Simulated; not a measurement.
# K2Cl: properties of a relaxed candidate

Program: an electronic-structure code. Level of theory: DFT PBE, scalar-relativistic, plane waves, PAW, unless a step names another level. These are calculated values, not measurements.

## Step 1: The structure to begin with

Symmetry: P4_2/mmc, No. 131, tetragonal system. The conventional cell has a = 4.554 Å, b = 4.554 Å, c = 16.753 Å, α = 90.00°, β = 90.00°, γ = 90.00°. K (site symmetry 2mm) has 2 Cl at 3.04 Å as nearest neighbours. Cl (site symmetry -4m2) has 4 K at 3.04 Å as nearest neighbours.

Coordinates:

```
CELL_PARAMETERS angstrom
4.55362 0.00000 0.00000
0.00000 4.55362 0.00000
0.00000 0.00000 16.75334
ATOMIC_POSITIONS crystal
K 0.00000 0.50000 0.87043
K 0.50000 0.00000 0.37043
K 0.50000 0.00000 0.62957
K 0.00000 0.50000 0.12957
Cl 0.00000 0.00000 0.75000
Cl 0.00000 0.00000 0.25000
```

It is the end of an earlier relaxation with the same method, starting from a generated guess, and another structure or a mixture of phases may lie lower. At a tolerance of 0.05 Å it has space group P4_2/mmc (No. 131); it has 57.90 Å³/atom, an uncorrected energy of -1.17 eV/atom over the elements.

## Step 2: Bands, states and charges

input.yaml

```yaml
crystal:
  lattice:
    - [4.5536181388, 0.0, 0.0]
    - [0.0, 4.5536181388, 0.0]
    - [0.0, 0.0, 16.7533366742]
  atoms:
    - { symbol: K, position: [0.0, 0.5, 0.8704286372] }
    - { symbol: K, position: [0.5, 0.0, 0.3704286372] }
    - { symbol: K, position: [0.5, 0.0, 0.6295713628] }
    - { symbol: K, position: [0.0, 0.5, 0.1295713628] }
    - { symbol: Cl, position: [0.0, 0.0, 0.75] }
    - { symbol: Cl, position: [0.0, 0.0, 0.25] }
basis:
  ecutwfc: 420
kpoints:
  mp_grid: { grid: [8, 8, 4] }
  band_path:
    path:
      - [[0.0, 0.0, 0.0], [0.0, 0.5, 0.0], [0.5, 0.5, 0.0], [0.0, 0.0, 0.0], [0.0, 0.0, 0.5], [0.0, 0.5, 0.5], [0.5, 0.5, 0.5], [0.0, 0.0, 0.5]]
      - [[0.0, 0.5, 0.0], [0.0, 0.5, 0.5]]
      - [[0.5, 0.5, 0.0], [0.5, 0.5, 0.5]]
    npoints: 14
hamiltonian:
  xc: pbe
scf:
  occupations: { method: gaussian, width: 0.1 }
  n_extra_bands: 15
output:
  forces: true
  stress: true
  eigenvalues: true
  populations: true
  dos: { projected: true, de: 0.02, nscf_kmesh: { grid: [10, 10, 5] } }
  bader: true
  write_density: true
  write_potential: true
  elf: true
  volumetric_format: npy
```

On the command line:

```
$ dft run input.yaml --threads 1 --pin off --max-ram 2048MiB --backend cpu --events-out ev --progress --plain --runs-dir out
```

Q: Estimate wall time and peak memory on 1 thread of Intel Xeon 6975P-C (Granite Rapids), shared host.

About 74 s, with a peak of 1.3 GiB.
